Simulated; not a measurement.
# Sb: one candidate of a structure search, part 2 of 2

Aim: relax a trial structure of Sb and see where it ends.

DFT PBE, scalar-relativistic, plane waves, PAW. The steps go on from the part before.

## 4. Coarse relaxation, continued

The end of the coarse run is made exact in the group found at a tolerance of 0.06 Å and reduced to its primitive cell.

File input.yaml:

```yaml
crystal:
  lattice:
    - [3.03011295, 0.0, 0.0]
    - [0.0, 3.03011295, 0.0]
    - [0.0, 0.0, 3.2931109775]
  atoms:
    - { symbol: Sb, position: [0.0, 0.0, 0.0] }
basis:
  ecutwfc: 420
kpoints:
  mp_grid: { grid: [6, 6, 6] }
hamiltonian:
  xc: pbe
scf:
  occupations: { method: gaussian, width: 0.1 }
  lower_state_search: "off"
output:
  forces: true
  stress: true
  eigenvalues: true
relax:
  adjacent_minimum: "off"
  f_tol: 0.04
  max_steps: 70
  cell: { stress_tol: 0.4 }
```

Command:

```bash
> dft run input.yaml --threads 1 --pin off --max-ram 2560MiB --backend cpu --events-out ev --progress --plain --runs-dir out
```

The log of the run:

```text
[... 66 lines left out ...]
SCF 5 converged in 3 iterations: F = -6484.468284 eV  dr2 = 1.85e-10
relax step   5: F+E_penalty+E_count = -6484.46828381 eV  Δ(F+E_penalty+E_count) = -3.571e-5 eV  max|allowed force component| = 0.000e0 eV/Å  Δτ_max = 0.0000 Å  P = -0.095 GPa  Ω = 30.488 Å³  stress off target by 1.17e-1 GPa  SCF on the basis re-selected at this cell (its energy is not comparable with the rows above)  (3 SCF iters)
basis re-selected at this cell: Δ(F+E_penalty+E_count) = -3.571e-5 eV, ΔP = -0.003 GPa vs the last step (what re-selecting the basis moved, of the pressure what is left beyond the Pulay correction that the steps carried, after the strain that the cell walked since its last selection, with what the two solves' SCF thresholds leave and, on support functions, any second-order correction that the steps lacked; it is no measure of the basis error at this ecutwfc). This SCF's stress stands 1.17e-1 GPa from its target on what of the cell is left free (relax.cell.stress_tol is 4.00e-1 GPa) and its largest allowed force component is 0.00e0 eV/Å (relax.f_tol is 4.00e-2 eV/Å): within both
SCF converged after 3 iterations
Free energy (F): -6484.468284 eV
Harris-Foulkes:  -6484.468284 eV  (|F-HF|=1.31e-10)
Internal energy: -6484.464302 eV  (E = F + TS)
E sigma→0 (E₀):  -6484.466293 eV
Entropy (-TS):   -0.003982 eV (-3.982 meV/atom)
Fermi energy:    9.861156 eV
--- Per-component energies (eV) ---
  E_band       = -171.151189
  E_kinetic    = 206.389722
  E_local      = -1587.639491  (includes V_loc(G=0)·N_el)
  E_nonlocal   = 361.895653
  E_hartree    = 719.022423
  E_xc         = -138.264934
  E_vxc        = -95.999486  (∫ρ·V_xc dr)
  E_paw        = -4575.014672  (= ΣΔE_a)
  E_vpaw       = -493.843102  (= ΣTr[D̂ρ^β])
  E_aug_tail   = -0.000002  (compensation charges beyond the density's cutoff)
  E_ewald      = -1470.853001
  E_smearing   = -0.003982  (= −TS)
  E_closure    = 0.000000  (closes the sum)
  Σ components = -6484.468284   (vs F -6484.468284, Δ=0.00e0)
--- Forces (eV/Å), atoms counted from 1 ---
  atom   1  Sb     0.00000000    -0.00000000     0.00000000
  max |Σ_I F_I| component: 4.93e-32 eV/Å
--- Stress (GPa, compression-positive) ---
       -0.116922      -0.000000       0.000000
       -0.000000      -0.116922       0.000000
        0.000000       0.000000      -0.052603
  P = ⅓ Tr σ = -0.0955 GPa (-0.955 kbar)
--- Band table (eV; the first three rows and the last of 40) ---
  k-point 0: bands = ["-19.5203", "-19.4808", "-19.3401", "-19.3350", "-19.3350", "-2.5769", "12.3280", "13.1374", "13.1374", "16.4072", "16.9417", "17.9150"]
  k-point 1: bands = ["-19.5191", "-19.4512", "-19.3432", "-19.3432", "-19.3395", "-2.2150", "9.3554", "13.4811", "13.4811", "17.2559", "18.0370", "20.2847"]
  k-point 2: bands = ["-19.5166", "-19.3918", "-19.3596", "-19.3596", "-19.3383", "-1.2408", "5.9191", "14.3227", "14.3227", "18.1556", "19.0812", "22.8282"]
  k-point 39: bands = ["-19.4381", "-19.4173", "-19.4173", "-19.2669", "-19.2649", "5.0017", "7.9292", "7.9292", "8.3832", "14.3998", "14.6556", "14.6556"]
--- Relaxed structure (4 steps of the walk, 4 accepted, 1 SCFs on fresh bases) ---
  F+E_penalty+E_count = -6484.46828381 eV   max|allowed force component| = 0.000e0 eV/Å   (the final SCF, on the basis selected at the relaxed cell)
  cell:  # Å, volume = 30.4875 Å³
    - [3.092896776090868, 9.366154273229206e-35, 0.0]
    - [9.366154273229206e-35, 3.092896776090867, 0.0]
    - [0.0, 0.0, 3.1870676908555895]
  atoms:
    - { symbol: Sb, position: [0.0, 0.0, 0.0] }
```

It took 9.5 s on 1 thread of Arm Neoverse N1, shared host; peak memory 0.28 GiB.

## 5. Final relaxation

The end of the coarse run is made exact in the group found at a tolerance of 0.06 Å and reduced to its primitive cell.

File input.yaml:

```yaml
crystal:
  lattice:
    - [3.0928967761, 0.0, 0.0]
    - [0.0, 3.0928967761, 0.0]
    - [0.0, 0.0, 3.1870676909]
  atoms:
    - { symbol: Sb, position: [0.0, 0.0, 0.0] }
basis:
  ecutwfc: 420
kpoints:
  mp_grid: { grid: [18, 18, 18] }
hamiltonian:
  xc: pbe
scf:
  occupations: { method: gaussian, width: 0.1 }
output:
  forces: true
  stress: true
  eigenvalues: true
  write_density: true
  write_potential: true
  elf: true
  volumetric_format: npy
relax:
  adjacent_minimum: "off"
  f_tol: 0.01
  max_steps: 80
  cell: { stress_tol: 0.05 }
```

Command:

```bash
> dft run input.yaml --threads 1 --pin off --max-ram 2560MiB --backend cpu --events-out ev --progress --plain --runs-dir out
```

The log of the run:

```text
Warning: RAYON_NUM_THREADS=1 ignored (pool sized by the plan → 1); use --threads N
[... 8 set-up lines as earlier in the session ...]
Crystal: 1 atoms, lattice volume = 30.488 Å³
Basis set: ecut = 420 eV, 603 PW (Γ), exchange–correlation on 48×48×48 points (8 copies of the dense FFT grid, shifted against one another)
Bands: 12, of which v1, the nominal top of the filled ones, is band 8 counted from 1 (7 counted from 0)
[... 1 set-up line as earlier in the session ...]
Space group: P4/mmm (ITA 123), of the structure as read, at distance tolerance 3.1e-5 Å
k-points: 550 of 5832
[... 6 set-up lines as earlier in the session ...]
SCF iter   1: F=—  HF=-6484.435550 eV  |F-HF|=—  |Δ(HF+E_count)|=         —  Δρ=5.46e-4  dr2=4.08e-5  ethr=1.77e-3  ⟨swp⟩=5.1  Hψ=38752  notcnv=0
preconditioner: auto → none  [metal: Δε(μ)=0.013 eV  Ē_g=12.059 eV  σ=0.100 eV  W_gap=0.07  n_scr=6 (ndim 8)  ℏωp=15.0 eV  f_vac=0.002  D(μ)=0.51/eV (n_scr^D=0)  sad-step TF]
SCF iter   2: F=—  HF=-6484.434811 eV  |F-HF|=—  |Δ(HF+E_count)|=   7.38e-4  Δρ=2.75e-4  dr2=1.78e-5  ethr=2.72e-7  ⟨swp⟩=3.0  Hψ=15958  notcnv=0
SCF iter   3: F=—  HF=-6484.434839 eV  |F-HF|=—  |Δ(HF+E_count)|=   2.71e-5  Δρ=1.27e-4  dr2=2.61e-6  ethr=1.19e-7  ⟨swp⟩=2.0  Hψ=10485  notcnv=0
SCF iter   4: F=—  HF=-6484.434842 eV  |F-HF|=—  |Δ(HF+E_count)|=   3.56e-6  Δρ=5.26e-5  dr2=5.92e-7  ethr=1.74e-8  ⟨swp⟩=2.0  Hψ=7671  notcnv=0
iter 5 did not close the SCF: its close was put off for the readings that it lacked (scf_convergence_deferred on its scf_iter line)
SCF iter   5: F=-6484.434842 eV  HF=-6484.434842 eV  |F-HF|=7.12e-8  |Δ(HF+E_count)|=   2.14e-7  Δρ=1.71e-5  dr2=5.34e-8  ethr=3.95e-9  ⟨swp⟩=2.0  Hψ=10255  notcnv=0
SCF iter   6: F=-6484.434842 eV  HF=-6484.434842 eV  |F-HF|=1.19e-9  |Δ(HF+E_count)|=   3.71e-8  Δρ=2.48e-6  dr2=1.19e-9  ethr=3.56e-10  ⟨swp⟩=7.9  Hψ=40438  notcnv=0
SCF 1 converged in 6 iterations: F = -6484.434842 eV  dr2 = 1.19e-9
relax step   1: F+E_penalty+E_count = -6484.43484183 eV  Δ(F+E_penalty+E_count) = +0.000e0 eV  max|allowed force component| = 0.000e0 eV/Å  Δτ_max = 0.0000 Å  P = -0.706 GPa  Ω = 30.488 Å³  (6 SCF iters, dr2 threshold 1.00e-7 eV, accepted)
Crystal: 1 atoms, lattice volume = 29.883 Å³
Basis set: ecut = 420 eV, 587 PW (Γ), exchange–correlation on 48×48×48 points (8 copies of the dense FFT grid, shifted against one another)
[... 2 set-up lines as earlier in the session ...]
iter 1 solved again at ethr=7.58e-7 eV; its pass at ethr=3.10e-3 eV (dr2=1.14e-4 eV) is discarded
SCF iter   1: F=—  HF=-6484.441811 eV  |F-HF|=—  |Δ(HF+E_count)|=         —  Δρ=6.11e-4  dr2=1.14e-4  ethr=7.58e-7  ⟨swp⟩=1.7  Hψ=60798  notcnv=0
preconditioner: auto → none  [metal: Δε(μ)=0.002 eV  Ē_g=12.178 eV  σ=0.100 eV  W_gap=0.01  n_scr=6 (ndim 8)  ℏωp=15.2 eV  f_vac=0.001  D(μ)=0.48/eV (n_scr^D=0)]
SCF iter   2: F=—  HF=-6484.441831 eV  |F-HF|=—  |Δ(HF+E_count)|=   1.99e-5  Δρ=3.02e-4  dr2=2.58e-5  ethr=7.58e-7  ⟨swp⟩=1.0  Hψ=6600  notcnv=0
SCF iter   3: F=—  HF=-6484.441844 eV  |F-HF|=—  |Δ(HF+E_count)|=   1.33e-5  Δρ=3.99e-5  dr2=2.52e-7  ethr=1.72e-7  ⟨swp⟩=2.0  Hψ=7413  notcnv=0
SCF iter   4: F=-6484.441844 eV  HF=-6484.441844 eV  |F-HF|=3.08e-9  |Δ(HF+E_count)|=   7.51e-8  Δρ=8.18e-6  dr2=1.38e-8  ethr=6.67e-10  ⟨swp⟩=9.7  Hψ=45680  notcnv=0
SCF 2 converged in 4 iterations: F = -6484.441844 eV  dr2 = 1.38e-8
relax step   2: F+E_penalty+E_count = -6484.44184431 eV  Δ(F+E_penalty+E_count) = -7.002e-3 eV  max|allowed force component| = 0.000e0 eV/Å  Δτ_max = 0.0000 Å  P = +0.341 GPa  Ω = 29.883 Å³  energy of the carried Pulay correction = +1.257e-4 eV  (4 SCF iters, dr2 threshold 1.00e-7 eV, accepted)
Crystal: 1 atoms, lattice volume = 30.113 Å³
Basis set: ecut = 420 eV, 611 PW (Γ), exchange–correlation on 48×48×48 points (8 copies of the dense FFT grid, shifted against one another)
iter 1 solved again at ethr=1.67e-7 eV; its pass at ethr=3.10e-3 eV (dr2=2.50e-5 eV) is discarded
SCF iter   1: F=—  HF=-6484.441991 eV  |F-HF|=—  |Δ(HF+E_count)|=         —  Δρ=1.60e-4  dr2=9.18e-6  ethr=1.67e-7  ⟨swp⟩=3.1  Hψ=55793  notcnv=0
preconditioner: auto → none  [metal: Δε(μ)=0.015 eV  Ē_g=12.133 eV  σ=0.100 eV  W_gap=0.08  n_scr=6 (ndim 8)  ℏωp=15.1 eV  f_vac=0.002  D(μ)=0.48/eV (n_scr^D=0)]
SCF iter   2: F=—  HF=-6484.441994 eV  |F-HF|=—  |Δ(HF+E_count)|=   3.19e-6  Δρ=7.91e-5  dr2=2.10e-6  ethr=6.12e-8  ⟨swp⟩=1.0  Hψ=6600  notcnv=0
SCF iter   3: F=-6484.441995 eV  HF=-6484.441995 eV  |F-HF|=8.24e-9  |Δ(HF+E_count)|=   6.50e-7  Δρ=1.10e-5  dr2=1.90e-8  ethr=6.67e-10  ⟨swp⟩=8.4  Hψ=43981  notcnv=0
SCF 3 converged in 3 iterations: F = -6484.441995 eV  dr2 = 1.90e-8
relax step   3: F+E_penalty+E_count = -6484.44199483 eV  Δ(F+E_penalty+E_count) = -1.505e-4 eV  max|allowed force component| = 0.000e0 eV/Å  Δτ_max = 0.0000 Å  P = -0.087 GPa  Ω = 30.113 Å³  energy of the carried Pulay correction = +7.855e-5 eV  (3 SCF iters, dr2 threshold 1.00e-7 eV, accepted)
Crystal: 1 atoms, lattice volume = 30.067 Å³
iter 1 solved again at ethr=5.44e-9 eV; its pass at ethr=3.10e-3 eV (dr2=8.15e-7 eV) is discarded
SCF iter   1: F=—  HF=-6484.442021 eV  |F-HF|=—  |Δ(HF+E_count)|=         —  Δρ=2.95e-5  dr2=3.03e-7  ethr=5.44e-9  ⟨swp⟩=3.1  Hψ=56309  notcnv=0
preconditioner: auto → none  [metal: Δε(μ)=0.042 eV  Ē_g=12.142 eV  σ=0.100 eV  W_gap=0.23  n_scr=6 (ndim 8)  ℏωp=15.1 eV  f_vac=0.002  D(μ)=0.48/eV (n_scr^D=0)]
SCF iter   2: F=—  HF=-6484.442023 eV  |F-HF|=—  |Δ(HF+E_count)|=   2.04e-6  Δρ=1.46e-5  dr2=7.09e-8  ethr=2.02e-9  ⟨swp⟩=1.0  Hψ=6600  notcnv=0
SCF iter   3: F=-6484.442023 eV  HF=-6484.442023 eV  |F-HF|=6.18e-11  |Δ(HF+E_count)|=   1.72e-8  Δρ=9.51e-7  dr2=1.70e-10  ethr=2.48e-10  ⟨swp⟩=8.6  Hψ=37259  notcnv=0
SCF 4 converged in 3 iterations: F = -6484.442023 eV  dr2 = 1.70e-10
relax step   4: F+E_penalty+E_count = -6484.44202282 eV  Δ(F+E_penalty+E_count) = -2.798e-5 eV  max|allowed force component| = 0.000e0 eV/Å  Δτ_max = 0.0000 Å  P = -0.002 GPa  Ω = 30.067 Å³  energy of the carried Pulay correction = +8.795e-5 eV  (3 SCF iters, dr2 threshold 3.72e-8 eV, accepted)
[... 1 set-up line as earlier in the session ...]
iter 1 solved again at ethr=4.05e-8 eV; its pass at ethr=3.10e-3 eV (dr2=6.07e-6 eV) is discarded
SCF iter   1: F=—  HF=-6484.441930 eV  |F-HF|=—  |Δ(HF+E_count)|=         —  Δρ=2.38e-5  dr2=1.99e-8  ethr=4.05e-8  ⟨swp⟩=3.7  Hψ=57792  notcnv=0
SCF iter   2: F=—  HF=-6484.441932 eV  |F-HF|=—  |Δ(HF+E_count)|=   1.94e-6  Δρ=1.19e-5  dr2=4.76e-9  ethr=1.33e-10  ⟨swp⟩=2.6  Hψ=10160  notcnv=0
SCF iter   3: F=—  HF=-6484.441932 eV  |F-HF|=—  |Δ(HF+E_count)|=   2.30e-8  Δρ=6.76e-7  dr2=7.10e-11  ethr=3.18e-11  ⟨swp⟩=2.3  Hψ=10276  notcnv=0
SCF iter   4: F=-6484.441932 eV  HF=-6484.441932 eV  |F-HF|=9.09e-13  |Δ(HF+E_count)|=  3.64e-12  Δρ=1.53e-7  dr2=2.18e-12  ethr=1.00e-12  ⟨swp⟩=7.3  Hψ=33405  notcnv=0
SCF 5 converged in 4 iterations: F = -6484.441932 eV  dr2 = 2.18e-12
relax step   5: F+E_penalty+E_count = -6484.44193216 eV  Δ(F+E_penalty+E_count) = +9.065e-5 eV  max|allowed force component| = 0.000e0 eV/Å  Δτ_max = 0.0000 Å  P = -0.002 GPa  Ω = 30.067 Å³  stress off target by 1.75e-3 GPa  SCF on the basis re-selected at this cell (its energy is not comparable with the rows above)  (4 SCF iters)
basis re-selected at this cell: Δ(F+E_penalty+E_count) = +9.065e-5 eV, ΔP = +0.001 GPa vs the last step (what re-selecting the basis moved, of the pressure what is left beyond the Pulay correction that the steps carried, after the strain that the cell walked since its last selection, with what the two solves' SCF thresholds leave and, on support functions, any second-order correction that the steps lacked; it is no measure of the basis error at this ecutwfc). This SCF's stress stands 1.75e-3 GPa from its target on what of the cell is left free (relax.cell.stress_tol is 5.00e-2 GPa) and its largest allowed force component is 0.00e0 eV/Å (relax.f_tol is 1.00e-2 eV/Å): within both
SCF converged after 4 iterations
Free energy (F): -6484.441932 eV
Harris-Foulkes:  -6484.441932 eV  (|F-HF|=9.09e-13)
Internal energy: -6484.439521 eV  (E = F + TS)
E sigma→0 (E₀):  -6484.440726 eV
Entropy (-TS):   -0.002411 eV (-2.411 meV/atom)
Fermi energy:    9.885102 eV
--- Per-component energies (eV) ---
  E_band       = -168.573815
  E_kinetic    = 206.477989
  E_local      = -1575.777371  (includes V_loc(G=0)·N_el)
  E_nonlocal   = 362.027230
  E_hartree    = 714.426702
  E_xc         = -138.288997
  E_vxc        = -96.044738  (∫ρ·V_xc dr)
  E_paw        = -4575.172636  (= ΣΔE_a)
  E_vpaw       = -494.110304  (= ΣTr[D̂ρ^β])
  E_aug_tail   = -0.000002  (compensation charges beyond the density's cutoff)
  E_ewald      = -1478.132437
  E_smearing   = -0.002411  (= −TS)
  E_closure    = 0.000000  (closes the sum)
  Σ components = -6484.441932   (vs F -6484.441932, Δ=0.00e0)
--- Forces (eV/Å), atoms counted from 1 ---
  atom   1  Sb    -0.00000000     0.00000000     0.00000000
  max |Σ_I F_I| component: 1.23e-32 eV/Å
--- Stress (GPa, compression-positive) ---
       -0.001754       0.000000       0.000000
        0.000000      -0.001754       0.000000
        0.000000       0.000000      -0.001653
  P = ⅓ Tr σ = -0.0017 GPa (-0.017 kbar)
--- Band table (eV; the first three rows and the last of 550) ---
  k-point 0: bands = ["-19.3314", "-19.3314", "-19.1610", "-19.1610", "-19.1610", "-2.4730", "13.1029", "13.1029", "13.1029", "16.9568", "16.9568", "18.0638"]
  k-point 1: bands = ["-19.3312", "-19.3268", "-19.1623", "-19.1623", "-19.1609", "-2.4285", "12.4924", "13.1466", "13.1466", "16.9943", "17.3654", "18.3821"]
  k-point 2: bands = ["-19.3306", "-19.3136", "-19.1661", "-19.1661", "-19.1606", "-2.2958", "11.2482", "13.2761", "13.2761", "17.1067", "17.7389", "19.6002"]
  k-point 549: bands = ["-19.2521", "-19.2521", "-19.2521", "-19.0880", "-19.0880", "5.2706", "8.2540", "8.2540", "8.2540", "14.7547", "14.7547", "14.7547"]
--- Relaxed structure (4 steps of the walk, 4 accepted, 1 SCFs on fresh bases) ---
  F+E_penalty+E_count = -6484.44193216 eV   max|allowed force component| = 0.000e0 eV/Å   (the final SCF, on the basis selected at the relaxed cell)
  cell:  # Å, volume = 30.0668 Å³
    - [3.109538721175192, -2.3834637147126144e-35, 0.0]
    - [-2.3834637147126144e-35, 3.109538721175192, 0.0]
    - [0.0, 0.0, 3.109536094122038]
  atoms:
    - { symbol: Sb, position: [0.0, 0.0, 0.0] }
```

It took 1.9 min on 1 thread of Arm Neoverse N1, shared host; peak memory 0.48 GiB.

Step by step:

```csv
step,E - E(step 1) (eV/cell),largest force component (eV/Å),pressure (GPa),volume (Å³)
1,0.0000,0.0000,-0.71,30.49
2,-0.0070,0.0000,0.34,29.88
3,-0.0072,0.0000,-0.09,30.11
4,-0.0072,0.0000,0.00,30.07
5,-0.0071,0.0000,0.00,30.07
```

Step 1 is the start. Step 5 repeats the geometry before it on a plane-wave basis chosen anew for that cell, so its energy need not be comparable with the rows above.

|  | before | after | change |
| --- | --- | --- | --- |
| a (Å) | 3.093 | 3.110 | +0.5 % |
| b (Å) | 3.093 | 3.110 | +0.5 % |
| c (Å) | 3.187 | 3.110 | -2.4 % |
| volume (Å³/atom) | 30.49 | 30.07 | -1.4 % |
| shortest distance (Å) | 3.093 | 3.110 | +0.5 % |
| space group (0.01 Å) | P4/mmm | Pm-3m | changed |

Density in a lattice plane of the grid's cell (edges 3.11 and 3.11 Å, at 0.000 of the third edge), which holds Sb.

Ten even steps from ' ' (0.06 e/Å³) to '@' (23.09 e/Å³):
```
%%##++--::..                          ..::--++##
++==--::..                              ..::--==
--::::..                                  ..::::
....                                          ..
                                                
                                                
                                                
                                                
                                                
                                                
                                                
                                                
                                                
                                                
                                                
....                                          ..
--::::..                                  ..::::
++==--::..                              ..::--==
%%##++--::..                          ..::--++##
@@%%**==::..                          ..::==**%%
```
Columns run along the first of these edges and rows up along the second, over one cell in 24 and 20 even steps from the bottom left corner. Atoms in the plane (fractional): Sb at (0.00, 0.00).

ELF in the same plane.

Ten even steps from ' ' (0.00) to '@' (0.55):
```
        ..--++**##%%@@@@@@@@@@%%##**++--..      
      ..::==****##%%@@@@@@@@@@%%##****==::..    
  ....::==++**####%%%%%%%%%%%%%%####**++==::....
::----==++****##%%%%%%%%##%%%%%%%%##****++==----
++++********####%%%%##******##%%%%####********++
******######%%%%####**++==++**####%%%%######****
####%%%%%%%%%%##**++==------==++**##%%%%%%%%%%##
@@@@@@@@%%%%##**++==--::::::--==++**##%%%%@@@@@@
@@@@@@@@%%##**++==--::::..::::--==++**##%%@@@@@@
@@@@@@@@%%##**++--::::......::::--++**##%%@@@@@@
@@@@@@@@%%##**++==--::::..::::--==++**##%%@@@@@@
@@@@@@@@%%%%##**++==--::::::--==++**##%%%%@@@@@@
####%%%%%%%%%%##**++==------==++**##%%%%%%%%%%##
******######%%%%####**++==++**####%%%%######****
++++********####%%%%##******##%%%%####********++
::----==++****##%%%%%%%%##%%%%%%%%##****++==----
  ....::==++**####%%%%%%%%%%%%%%####**++==::....
      ..::==****##%%@@@@@@@@@@%%##****==::..    
        ..--++**##%%@@@@@@@@@@%%##**++--..      
        ..--++**##%%@@@@@@@@@@%%##**++--..      
```
Columns run along the first of these edges and rows up along the second, over one cell in 24 and 20 even steps from the bottom left corner. Atoms in the plane (fractional): Sb at (0.00, 0.00).

Both are smooth fields of the valence electrons: close to the nuclei they are not physical.

The highest ELF values outside the cores: 0.55 on the Sb–Sb line, 1.4 Å from Sb.

## 6. Outcome

What follows sums up all 2 parts. Changes of volume or cell count from the first structure of part 1.

```
                              quantity                                                                      value
symmetry at the end (tolerance 0.05 Å)                                                space group Pm-3m (No. 221)
                     conventional cell  a = 3.110 Å, b = 3.110 Å, c = 3.110 Å, α = 90.00°, β = 90.00°, γ = 90.00°
                                volume                                                              30.07 Å³/atom
        energy over the standard state                                                              +0.05 eV/atom
                       gap on the mesh                                                               none (metal)
```

**Reading.** The symmetry goes from space group P4/mmm (No. 123) to space group Pm-3m (No. 221), and the volume per atom shrinks by 6.5 % from the first guess. It lies above the element's standard state, so it is metastable at best. No finished test with a distortion of lower symmetry is shown, so the end may be a saddle point. Spin-orbit coupling is left out for Sb.
